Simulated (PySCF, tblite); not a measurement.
# C₈H₅P: diradical character, part 2 of 3

tblite 0.8.0 and PySCF 2.14.0. Atoms count from 0. Earlier steps stand in the parts before.

## Step 9: Diradical character: CASSCF and SC-NEVPT2/def2-SVP (8,8), geometry of multiplicity 3

The job: settings as JSON, then the geometry in Å.

```
{"job": {"kind": "cas", "basis": "def2-SVP", "active": "frontier", "max": 8, "thr": 0.05, "orbitals": "high"}, "charge": 0, "high_spin_multiplicity": 3}
P     -1.267202     2.184890     2.493961
C     -0.902523     0.963331     1.227161
C      0.383618     0.874990     0.661772
C      0.676151    -0.074829    -0.326429
C      1.987944    -0.149336    -0.889104
C      3.103084    -0.207130    -1.363098
C     -0.335079    -0.952901    -0.757661
C     -1.610424    -0.873101    -0.204227
C     -1.898265     0.070168     0.775999
H      1.174004     1.553205     0.991681
H      4.089006    -0.262738    -1.786256
H     -0.107213    -1.692438    -1.527266
H     -2.390971    -1.557934    -0.543819
H     -2.903387     0.122776     1.202755
```

With the program's defaults for keys left out, this is: CASSCF and SC-NEVPT2/def2-SVP spin states, gas phase.

Log:

```text
start orbitals: natural orbitals of the high-spin HF determinant (not converged)
active space: 8 electrons in 8 orbitals, 30 closed; orbitals optimised for multiplicities 3
macro   0  E = -646.1898207067  dE =  0.000e+00  |g| = 6.646e-02
macro   1  E = -646.2009081857  dE = -1.109e-02  |g| = 3.611e-02
macro   2  E = -646.2031743349  dE = -2.266e-03  |g| = 4.784e-02
macro   3  E = -646.2052981520  dE = -2.124e-03  |g| = 1.854e-02
macro   4  E = -646.2054976667  dE = -1.995e-04  |g| = 8.096e-03
macro   5  E = -646.2055700813  dE = -7.241e-05  |g| = 3.628e-03
macro   6  E = -646.2056305184  dE = -6.044e-05  |g| = 6.978e-03
macro   7  E = -646.2047479314  step rejected
macro   8  E = -646.2058203666  dE = -1.898e-04  |g| = 2.108e-02
macro   9  E = -646.2050390375  step rejected
macro  10  E = -646.2059183725  dE = -9.801e-05  |g| = 3.033e-02
macro  11  E = -646.2061111072  dE = -1.927e-04  |g| = 3.054e-02
macro  12  E = -646.2066191745  dE = -5.081e-04  |g| = 1.649e-02
macro  13  E = -646.2067280809  dE = -1.089e-04  |g| = 9.058e-03
macro  14  E = -646.2068356766  dE = -1.076e-04  |g| = 8.956e-03
macro  15  E = -646.2071316586  dE = -2.960e-04  |g| = 2.756e-02
macro  16  E = -646.2069579490  step rejected
macro  17  E = -646.2074996787  dE = -3.680e-04  |g| = 4.856e-02
macro  18  E = -646.2083210017  dE = -8.213e-04  |g| = 1.837e-02
macro  19  E = -646.2092086142  dE = -8.876e-04  |g| = 2.664e-02
macro  20  E = -646.2125682340  dE = -3.360e-03  |g| = 1.258e-01
macro  21  E = -646.2071287299  step rejected
macro  22  E = -646.2134198780  dE = -8.516e-04  |g| = 1.536e-01
macro  23  E = -646.2176011053  dE = -4.181e-03  |g| = 1.432e-01
macro  24  E = -646.2198305041  dE = -2.229e-03  |g| = 1.070e-01
macro  25  E = -646.2276885776  dE = -7.858e-03  |g| = 5.125e-02
macro  26  E = -646.2286054369  dE = -9.169e-04  |g| = 5.919e-02
macro  27  E = -646.2308698627  dE = -2.264e-03  |g| = 1.613e-02
macro  28  E = -646.2309812978  dE = -1.114e-04  |g| = 6.920e-03
macro  29  E = -646.2310446609  dE = -6.336e-05  |g| = 5.141e-03
macro  30  E = -646.2310531466  dE = -8.486e-06  |g| = 3.299e-03
macro  31  E = -646.2310602458  dE = -7.099e-06  |g| = 1.677e-03
macro  32  E = -646.2310646580  dE = -4.412e-06  |g| = 2.442e-03
macro  33  E = -646.2310710880  dE = -6.430e-06  |g| = 2.961e-03
macro  34  E = -646.2310753130  dE = -4.225e-06  |g| = 2.273e-03
macro  35  E = -646.2310776799  dE = -2.367e-06  |g| = 1.117e-03
macro  36  E = -646.2310781904  dE = -5.105e-07  |g| = 5.291e-04
macro  37  E = -646.2310782832  dE = -9.279e-08  |g| = 2.298e-04
CASSCF converged, mean energy = -646.2310782832
2S+1 = 3  root 0  E(CAS) = -646.23107828  E(NEVPT2) = -647.25197450  occupations 1.982 1.940 1.933 1.000 1.000 0.068 0.059 0.018
2S+1 = 3  root 1  E(CAS) = -646.08401191  occupations 1.981 1.894 1.534 1.046 1.000 0.424 0.101 0.019
2S+1 = 1  root 0  E(CAS) = -646.18938919  E(NEVPT2) = -647.21566189  occupations 1.982 1.938 1.928 1.000 1.000 0.074 0.060 0.018
2S+1 = 1  root 1  E(CAS) = -646.18611570  occupations 1.982 1.940 1.937 1.333 0.672 0.061 0.057 0.018
2S+1 = 1  root 2  E(CAS) = -646.14094259  occupations 1.982 1.943 1.939 1.327 0.670 0.063 0.058 0.018
D(spin-spin) = 0.3231 cm-1, E/D = 0.001
D(spin-orbit) = 2.4165 cm-1, D(total) = 2.7396 cm-1, E/D = 0.000
```

Run time: 1.9 min. Hardware: 1 thread of Intel Xeon at 2.50GHz, shared host; peak memory 0.62 GiB.

J and the spin gap of this run are not to be taken as properties: the orbitals were optimised for multiplicity 3 alone, so the other state lies too high.

## Step 10: Diradical character: CASSCF and SC-NEVPT2/def2-SVP (2,2), geometry of multiplicity 3

The job, as its differences from that of step 9:

```diff
@@ -1,2 +1,2 @@
-{"job": {"kind": "cas", "basis": "def2-SVP", "active": "frontier", "max": 8, "thr": 0.05, "orbitals": "high"}, "charge": 0, "high_spin_multiplicity": 3}
+{"job": {"kind": "cas", "basis": "def2-SVP", "active": "magnetic", "orbitals": "low"}, "charge": 0, "high_spin_multiplicity": 3}
 P     -1.267202     2.184890     2.493961
```

With the program's defaults for keys left out, this is: CASSCF and SC-NEVPT2/def2-SVP spin states, gas phase.

Log:

```text
start orbitals: natural orbitals of the high-spin HF determinant (not converged)
active space: 2 electrons in 2 orbitals, 33 closed; orbitals optimised for multiplicities 1
macro   0  E = -646.1170124790  dE =  0.000e+00  |g| = 9.693e-02
macro   1  E = -646.1212419416  dE = -4.229e-03  |g| = 4.456e-02
macro   2  E = -646.1224269866  dE = -1.185e-03  |g| = 1.671e-02
macro   3  E = -646.1224900394  dE = -6.305e-05  |g| = 9.463e-03
macro   4  E = -646.1225247015  dE = -3.466e-05  |g| = 6.791e-03
macro   5  E = -646.1225301665  dE = -5.465e-06  |g| = 3.693e-03
macro   6  E = -646.1225317593  dE = -1.593e-06  |g| = 1.162e-03
macro   7  E = -646.1225319562  dE = -1.969e-07  |g| = 4.651e-04
macro   8  E = -646.1225319803  dE = -2.403e-08  |g| = 1.696e-04
CASSCF converged, mean energy = -646.1225319803
2S+1 = 3  root 0  E(CAS) = -646.16388674  E(NEVPT2) = -647.26589845  occupations 1.000 1.000
2S+1 = 1  root 0  E(CAS) = -646.12253198  E(NEVPT2) = -647.22787574  occupations 1.444 0.556
2S+1 = 1  root 1  E(CAS) = -646.12132362  E(NEVPT2) = -647.22755504  occupations 1.000 1.000
2S+1 = 1  root 2  E(CAS) = -646.07503545  E(NEVPT2) = -647.18345814  occupations 1.444 0.556
D(spin-spin) = 0.3065 cm-1, E/D = 0.009
D(spin-orbit) = 2.6544 cm-1, D(total) = 2.9609 cm-1, E/D = 0.001
```

Wall time 96 s (1 thread of Intel Xeon at 2.50GHz, shared host); peak memory 0.62 GiB.

J and the spin gap of this run are not to be taken as properties: the orbitals were optimised for multiplicity 1 alone, so the other state lies too high.

## Step 11: Diradical character: CASSCF and SC-NEVPT2/def2-SVP (2,2), geometry of multiplicity 1

The job: settings as JSON, then the geometry in Å.

```
{"job": {"kind": "cas", "basis": "def2-SVP", "active": "magnetic"}, "charge": 0, "high_spin_multiplicity": 3}
P     -1.279280     2.175514     2.485802
C     -0.910380     0.961308     1.226300
C      0.380801     0.877626     0.664928
C      0.678525    -0.070089    -0.322004
C      1.991991    -0.141603    -0.881179
C      3.106857    -0.201365    -1.355464
C     -0.329194    -0.951183    -0.757610
C     -1.607897    -0.876962    -0.209594
C     -1.903334     0.063482     0.769550
H      1.167028     1.558486     0.998990
H      4.093608    -0.255817    -1.776877
H     -0.095648    -1.689139    -1.526957
H     -2.384366    -1.564373    -0.553305
H     -2.909967     0.113067     1.192890
```

Level: CASSCF and SC-NEVPT2/def2-SVP spin states, gas phase.

Log:

```text
start orbitals: natural orbitals of the high-spin HF determinant (not converged)
active space: 2 electrons in 2 orbitals, 33 closed; orbitals optimised for multiplicities 3 1
macro   0  E = -646.1395833870  dE =  0.000e+00  |g| = 7.448e-02
macro   1  E = -646.1423379408  dE = -2.755e-03  |g| = 3.320e-02
macro   2  E = -646.1431204522  dE = -7.825e-04  |g| = 1.029e-02
macro   3  E = -646.1431439565  dE = -2.350e-05  |g| = 5.867e-03
macro   4  E = -646.1431526385  dE = -8.682e-06  |g| = 3.730e-03
macro   5  E = -646.1431550636  dE = -2.425e-06  |g| = 1.931e-03
macro   6  E = -646.1431557551  dE = -6.915e-07  |g| = 6.934e-04
macro   7  E = -646.1431558362  dE = -8.103e-08  |g| = 2.473e-04
CASSCF converged, mean energy = -646.1431558362
2S+1 = 3  root 0  E(CAS) = -646.16429795  E(NEVPT2) = -647.26583001  occupations 1.000 1.000
2S+1 = 1  root 0  E(CAS) = -646.12201372  E(NEVPT2) = -647.22757952  occupations 1.407 0.593
2S+1 = 1  root 1  E(CAS) = -646.12119875  E(NEVPT2) = -647.22733532  occupations 1.000 1.000
2S+1 = 1  root 2  E(CAS) = -646.07482189  E(NEVPT2) = -647.18308588  occupations 1.407 0.593
D(spin-spin) = 0.3135 cm-1, E/D = 0.006
D(spin-orbit) = 2.6912 cm-1, D(total) = 3.0048 cm-1, E/D = 0.001
```

It took 96 s on 1 thread of Intel Xeon at 2.50GHz, shared host; peak memory 0.6 GiB.

From this job:

| quantity | value |
| --- | --- |
| J (CASSCF) | 4640 cm⁻¹ |
| J (NEVPT2) | 4198 cm⁻¹ |
| low less high spin (NEVPT2) | 24.0 kcal/mol |
| diradical index y0 | 0.59 |
| zero-field D | 3.005 cm⁻¹ |

## Step 12: Diradical character: CASSCF and SC-NEVPT2/def2-SVP (6,6), geometry of multiplicity 1

The job, as its differences from that of step 11:

```diff
@@ -1,2 +1,2 @@
-{"job": {"kind": "cas", "basis": "def2-SVP", "active": "magnetic"}, "charge": 0, "high_spin_multiplicity": 3}
+{"job": {"kind": "cas", "basis": "def2-SVP", "active": "natural", "max": 8}, "charge": 0, "high_spin_multiplicity": 3}
 P     -1.279280     2.175514     2.485802
```

Method: CASSCF and SC-NEVPT2/def2-SVP spin states, gas phase.

Log:

```text
start orbitals: natural orbitals of the high-spin HF determinant (not converged)
active space: 6 electrons in 6 orbitals, 31 closed; orbitals optimised for multiplicities 3 1
macro   0  E = -646.1712557040  dE =  0.000e+00  |g| = 8.029e-02
macro   1  E = -646.1800525662  dE = -8.797e-03  |g| = 3.908e-02
macro   2  E = -646.1815522656  dE = -1.500e-03  |g| = 5.440e-02
macro   3  E = -646.1841658325  dE = -2.614e-03  |g| = 1.909e-02
macro   4  E = -646.1843427502  dE = -1.769e-04  |g| = 1.042e-02
macro   5  E = -646.1844458135  dE = -1.031e-04  |g| = 4.398e-03
macro   6  E = -646.1844877323  dE = -4.192e-05  |g| = 6.318e-03
macro   7  E = -646.1845851658  dE = -9.743e-05  |g| = 1.486e-02
macro   8  E = -646.1846419050  dE = -5.674e-05  |g| = 8.569e-03
macro   9  E = -646.1846787127  dE = -3.681e-05  |g| = 2.922e-03
macro  10  E = -646.1846828326  dE = -4.120e-06  |g| = 1.691e-03
macro  11  E = -646.1846906258  dE = -7.793e-06  |g| = 2.844e-03
macro  12  E = -646.1847050670  dE = -1.444e-05  |g| = 6.390e-03
macro  13  E = -646.1846990711  step rejected
macro  14  E = -646.1847237309  dE = -1.866e-05  |g| = 1.015e-02
macro  15  E = -646.1846349792  step rejected
macro  16  E = -646.1847458128  dE = -2.208e-05  |g| = 1.421e-02
macro  17  E = -646.1848139749  dE = -6.816e-05  |g| = 7.567e-03
macro  18  E = -646.1848747965  dE = -6.082e-05  |g| = 4.694e-03
macro  19  E = -646.1849021158  dE = -2.732e-05  |g| = 5.603e-03
macro  20  E = -646.1850047807  dE = -1.027e-04  |g| = 1.032e-02
macro  21  E = -646.1851570396  dE = -1.523e-04  |g| = 2.292e-02
macro  22  E = -646.1852917352  dE = -1.347e-04  |g| = 1.829e-02
macro  23  E = -646.1855560919  dE = -2.644e-04  |g| = 1.006e-02
macro  24  E = -646.1855961835  dE = -4.009e-05  |g| = 6.861e-03
macro  25  E = -646.1856351531  dE = -3.897e-05  |g| = 4.429e-03
macro  26  E = -646.1856244662  step rejected
macro  27  E = -646.1856388132  dE = -3.660e-06  |g| = 4.219e-03
macro  28  E = -646.1856485178  dE = -9.705e-06  |g| = 3.588e-03
macro  29  E = -646.1856585626  dE = -1.004e-05  |g| = 3.037e-03
macro  30  E = -646.1856619787  dE = -3.416e-06  |g| = 1.980e-03
macro  31  E = -646.1856630582  dE = -1.080e-06  |g| = 6.821e-04
macro  32  E = -646.1856631506  dE = -9.236e-08  |g| = 2.730e-04
CASSCF converged, mean energy = -646.1856631506
2S+1 = 3  root 0  E(CAS) = -646.20611393  E(NEVPT2) = -647.26739992  occupations 1.933 1.930 1.000 1.000 0.070 0.066
2S+1 = 3  root 1  E(CAS) = -646.06178901  E(NEVPT2) = -647.13828513  occupations 1.856 1.519 1.059 1.000 0.426 0.139
2S+1 = 1  root 0  E(CAS) = -646.16521237  E(NEVPT2) = -647.23177241  occupations 1.931 1.925 1.000 1.000 0.076 0.068
2S+1 = 1  root 1  E(CAS) = -646.16151296  E(NEVPT2) = -647.22846450  occupations 1.935 1.934 1.352 0.653 0.065 0.062
2S+1 = 1  root 2  E(CAS) = -646.11661823  E(NEVPT2) = -647.18677047  occupations 1.941 1.935 1.345 0.650 0.066 0.063
D(spin-spin) = 0.3149 cm-1, E/D = 0.002
D(spin-orbit) = 2.6305 cm-1, D(total) = 2.9454 cm-1, E/D = 0.000
```

Run time: 38 s. Hardware: 1 thread of Intel Xeon at 2.50GHz, shared host; peak memory 0.41 GiB.

Key values:

| quantity | value |
| --- | --- |
| J (CASSCF) | 4488 cm⁻¹ |
| J (NEVPT2) | 3910 cm⁻¹ |
| low less high spin (NEVPT2) | 22.4 kcal/mol |
| diradical index y0 | 1.00 |
| zero-field D | 2.945 cm⁻¹ |

## Step 13: Diradical character: CASSCF and SC-NEVPT2/def2-SVP (4,4), geometry of multiplicity 1

The job, as its differences from that of step 12:

```diff
@@ -1,2 +1,2 @@
-{"job": {"kind": "cas", "basis": "def2-SVP", "active": "natural", "max": 8}, "charge": 0, "high_spin_multiplicity": 3}
+{"job": {"kind": "cas", "basis": "def2-SVP", "active": "natural", "max": 4, "thr": 0.006, "orbitals": "high"}, "charge": 0, "high_spin_multiplicity": 3}
 P     -1.279280     2.175514     2.485802
```

Method: CASSCF and SC-NEVPT2/def2-SVP spin states, gas phase.

Log:

```text
start orbitals: natural orbitals of the high-spin HF determinant (not converged)
active space: 4 electrons in 4 orbitals, 32 closed; orbitals optimised for multiplicities 3
macro   0  E = -646.1687951113  dE =  0.000e+00  |g| = 6.156e-02
macro   1  E = -646.1716239325  dE = -2.829e-03  |g| = 3.000e-02
macro   2  E = -646.1747459470  dE = -3.122e-03  |g| = 4.104e-02
macro   3  E = -646.1758482158  dE = -1.102e-03  |g| = 4.041e-02
macro   4  E = -646.1767150538  dE = -8.668e-04  |g| = 1.635e-02
macro   5  E = -646.1770084624  dE = -2.934e-04  |g| = 9.737e-03
macro   6  E = -646.1771890422  dE = -1.806e-04  |g| = 8.927e-03
macro   7  E = -646.1774097269  dE = -2.207e-04  |g| = 1.472e-02
macro   8  E = -646.1775907383  dE = -1.810e-04  |g| = 1.807e-02
macro   9  E = -646.1777729410  dE = -1.822e-04  |g| = 1.070e-02
macro  10  E = -646.1778460116  dE = -7.307e-05  |g| = 4.323e-03
macro  11  E = -646.1778532081  dE = -7.196e-06  |g| = 2.440e-03
...
macro  47  E = -646.1787435108  dE = -3.842e-06  |g| = 1.939e-03
macro  48  E = -646.1787527522  dE = -9.241e-06  |g| = 3.054e-03
macro  49  E = -646.1787652915  dE = -1.254e-05  |g| = 5.034e-03
macro  50  E = -646.1787816978  dE = -1.641e-05  |g| = 6.873e-03
macro  51  E = -646.1788024093  dE = -2.071e-05  |g| = 5.026e-03
macro  52  E = -646.1788179232  dE = -1.551e-05  |g| = 1.478e-03
macro  53  E = -646.1788186968  dE = -7.736e-07  |g| = 1.228e-03
macro  54  E = -646.1788193312  dE = -6.344e-07  |g| = 8.411e-04
macro  55  E = -646.1788196054  dE = -2.742e-07  |g| = 5.752e-04
macro  56  E = -646.1788196736  dE = -6.826e-08  |g| = 2.069e-04
CASSCF converged, mean energy = -646.1788196736
2S+1 = 3  root 0  E(CAS) = -646.17881967  E(NEVPT2) = -647.26544286  occupations 1.955 1.000 1.000 0.045
2S+1 = 3  root 1  E(CAS) = -645.99222766  E(NEVPT2) = -647.11108331  occupations 1.593 1.044 1.000 0.363
2S+1 = 1  root 0  E(CAS) = -646.13587223  E(NEVPT2) = -647.22817831  occupations 1.954 1.000 0.999 0.047
2S+1 = 1  root 1  E(CAS) = -646.13441179  E(NEVPT2) = -647.22677209  occupations 1.958 1.336 0.666 0.040
2S+1 = 1  root 2  E(CAS) = -646.08875634  E(NEVPT2) = -647.18396511  occupations 1.960 1.332 0.666 0.042
D(spin-spin) = 0.3257 cm-1, E/D = 0.001
D(spin-orbit) = 2.7287 cm-1, D(total) = 3.0544 cm-1, E/D = 0.000
```

Run time: 41 s. Hardware: 1 thread of Intel Xeon at 2.50GHz, shared host; peak memory 0.41 GiB.

J and the spin gap of this run are not to be taken as properties: the orbitals were optimised for multiplicity 3 alone, so the other state lies too high.

## Step 14: Diradical character: M06/def2-SVP, geometry of multiplicity 1

The job, as its differences from that of step 13:

```diff
@@ -1,2 +1,2 @@
-{"job": {"kind": "cas", "basis": "def2-SVP", "active": "natural", "max": 4, "thr": 0.006, "orbitals": "high"}, "charge": 0, "high_spin_multiplicity": 3}
+{"job": {"kind": "bs", "xc": "M06", "basis": "def2-SVP", "rks": true, "grid": 2}, "charge": 0, "high_spin_multiplicity": 3}
 P     -1.279280     2.175514     2.485802
```

Method: M06/def2-SVP high-spin, broken-symmetry and restricted single points, gas phase.

Log:

```text
high-spin state, multiplicity 3
coarse grid: 60216 points
cycle   1  E = -648.4470175587  dE =  1.451e+00  |g| = 2.616e-01  |ddm| = 3.512e+00
cycle   2  E = -648.4526280339  dE = -5.610e-03  |g| = 2.594e-01  |ddm| = 7.432e-01
cycle   3  E = -648.4918138061  dE = -3.919e-02  |g| = 5.977e-02  |ddm| = 4.116e-01
cycle   4  E = -648.4936571096  dE = -1.843e-03  |g| = 3.144e-02  |ddm| = 1.240e-01
cycle   5  E = -648.4942310848  dE = -5.740e-04  |g| = 1.443e-02  |ddm| = 4.821e-02
cycle   6  E = -648.4943428781  dE = -1.118e-04  |g| = 6.440e-03  |ddm| = 1.841e-02
cycle   7  E = -648.4943737814  dE = -3.090e-05  |g| = 2.861e-03  |ddm| = 1.039e-02
cycle   8  E = -648.4943844476  dE = -1.067e-05  |g| = 1.698e-03  |ddm| = 6.457e-03
cycle   9  E = -648.4943905091  dE = -6.062e-06  |g| = 8.353e-04  |ddm| = 4.526e-03
final grid: 128456 points
cycle  10  E = -648.4948056226  dE = -9.533e-06  |g| = 1.005e-03  |ddm| = 1.369e-02
cycle  11  E = -648.4948060544  dE = -4.319e-07  |g| = 1.365e-03  |ddm| = 3.044e-03
cycle  12  E = -648.4948071598  dE = -1.105e-06  |g| = 4.433e-04  |ddm| = 1.691e-03
cycle  13  E = -648.4948074953  dE = -3.355e-07  |g| = 3.755e-04  |ddm| = 1.028e-03
cycle  14  E = -648.4948078014  dE = -3.061e-07  |g| = 1.945e-04  |ddm| = 1.050e-03
cycle  15  E = -648.4948079353  dE = -1.339e-07  |g| = 1.415e-04  |ddm| = 9.046e-04
cycle  16  E = -648.4948079763  dE = -4.098e-08  |g| = 5.071e-05  |ddm| = 5.572e-04
cycle  17  E = -648.4948079805  dE = -4.245e-09  |g| = 1.910e-05  |ddm| = 2.110e-04
converged SCF energy = -648.4948079805

broken-symmetry state, M_S = 0, start: spins of the second site flipped
final grid: 128456 points
cycle   1  E = -648.4786136177  dE = -2.290e-03  |g| = 1.084e-02  |ddm| = 1.291e-01
cycle   2  E = -648.4789073332  dE = -2.937e-04  |g| = 6.471e-03  |ddm| = 3.461e-02
cycle   3  E = -648.4790147418  dE = -1.074e-04  |g| = 6.701e-03  |ddm| = 1.998e-02
cycle   4  E = -648.4790897464  dE = -7.500e-05  |g| = 3.910e-03  |ddm| = 1.605e-02
cycle   5  E = -648.4791259412  dE = -3.619e-05  |g| = 2.832e-03  |ddm| = 1.205e-02
cycle   6  E = -648.4791471538  dE = -2.121e-05  |g| = 1.304e-03  |ddm| = 1.263e-02
cycle   7  E = -648.4791503232  dE = -3.169e-06  |g| = 4.165e-04  |ddm| = 5.519e-03
cycle   8  E = -648.4791505359  dE = -2.127e-07  |g| = 2.581e-04  |ddm| = 9.556e-04
cycle   9  E = -648.4791506721  dE = -1.362e-07  |g| = 1.198e-04  |ddm| = 7.922e-04
cycle  10  E = -648.4791507197  dE = -4.761e-08  |g| = 9.225e-05  |ddm| = 5.243e-04
cycle  11  E = -648.4791507481  dE = -2.839e-08  |g| = 4.979e-05  |ddm| = 4.183e-04
cycle  12  E = -648.4791507635  dE = -1.541e-08  |g| = 3.487e-05  |ddm| = 3.193e-04
cycle  13  E = -648.4791507749  dE = -1.138e-08  |g| = 3.217e-05  |ddm| = 2.728e-04
cycle  14  E = -648.4791507864  dE = -1.154e-08  |g| = 2.792e-05  |ddm| = 2.905e-04
cycle  15  E = -648.4791507979  dE = -1.143e-08  |g| = 2.675e-05  |ddm| = 3.017e-04
cycle  16  E = -648.4791508143  dE = -1.648e-08  |g| = 2.491e-05  |ddm| = 4.599e-04
cycle  17  E = -648.4791508464  dE = -3.204e-08  |g| = 2.224e-05  |ddm| = 9.971e-04
cycle  18  E = -648.4791508992  dE = -5.278e-08  |g| = 1.591e-05  |ddm| = 2.202e-03
cycle  19  E = -648.4791509229  dE = -2.374e-08  |g| = 1.209e-05  |ddm| = 1.693e-03
cycle  20  E = -648.4791509307  dE = -7.799e-09  |g| = 5.949e-06  |ddm| = 1.139e-03
converged SCF energy = -648.4791509307

<S^2> high spin = 2.0227, broken symmetry = 1.0206
E(HS) - E(BS) = -3436.33 cm-1
J_noodleman = 3436.33 cm-1
J_unprojected = 1718.16 cm-1
J_yamaguchi = 3429.19 cm-1

restricted closed-shell singlet
final grid: 128456 points
cycle   1  E = -648.4528825360  dE = -5.745e-04  |g| = 1.172e-01  |ddm| = 5.919e-01
cycle   2  E = -648.4425511033  dE =  1.033e-02  |g| = 2.174e-01  |ddm| = 4.997e-01
cycle   3  E = -648.4574016015  dE = -1.485e-02  |g| = 3.277e-02  |ddm| = 3.005e-01
cycle   4  E = -648.4576758739  dE = -2.743e-04  |g| = 4.959e-03  |ddm| = 3.646e-02
cycle   5  E = -648.4576810009  dE = -5.127e-06  |g| = 2.573e-03  |ddm| = 9.913e-03
cycle   6  E = -648.4576827464  dE = -1.745e-06  |g| = 1.062e-03  |ddm| = 4.026e-03
cycle   7  E = -648.4576830514  dE = -3.051e-07  |g| = 3.261e-04  |ddm| = 1.701e-03
cycle   8  E = -648.4576830874  dE = -3.596e-08  |g| = 1.342e-04  |ddm| = 7.367e-04
cycle   9  E = -648.4576830944  dE = -6.987e-09  |g| = 4.122e-05  |ddm| = 3.453e-04
converged SCF energy = -648.4576830944
```

Wall time 4.5 min (1 thread of Intel Xeon at 2.50GHz, shared host); peak memory 0.63 GiB.

From this job:

| quantity | value |
| --- | --- |
| J (Yamaguchi) | 3429 cm⁻¹ |
| low less high spin, projected | 19.8 kcal/mol |
| closed shell less high spin (no spin gap: the broken-symmetry state lies far lower) | 23.3 kcal/mol |

(Continued in part 3 of 3.)
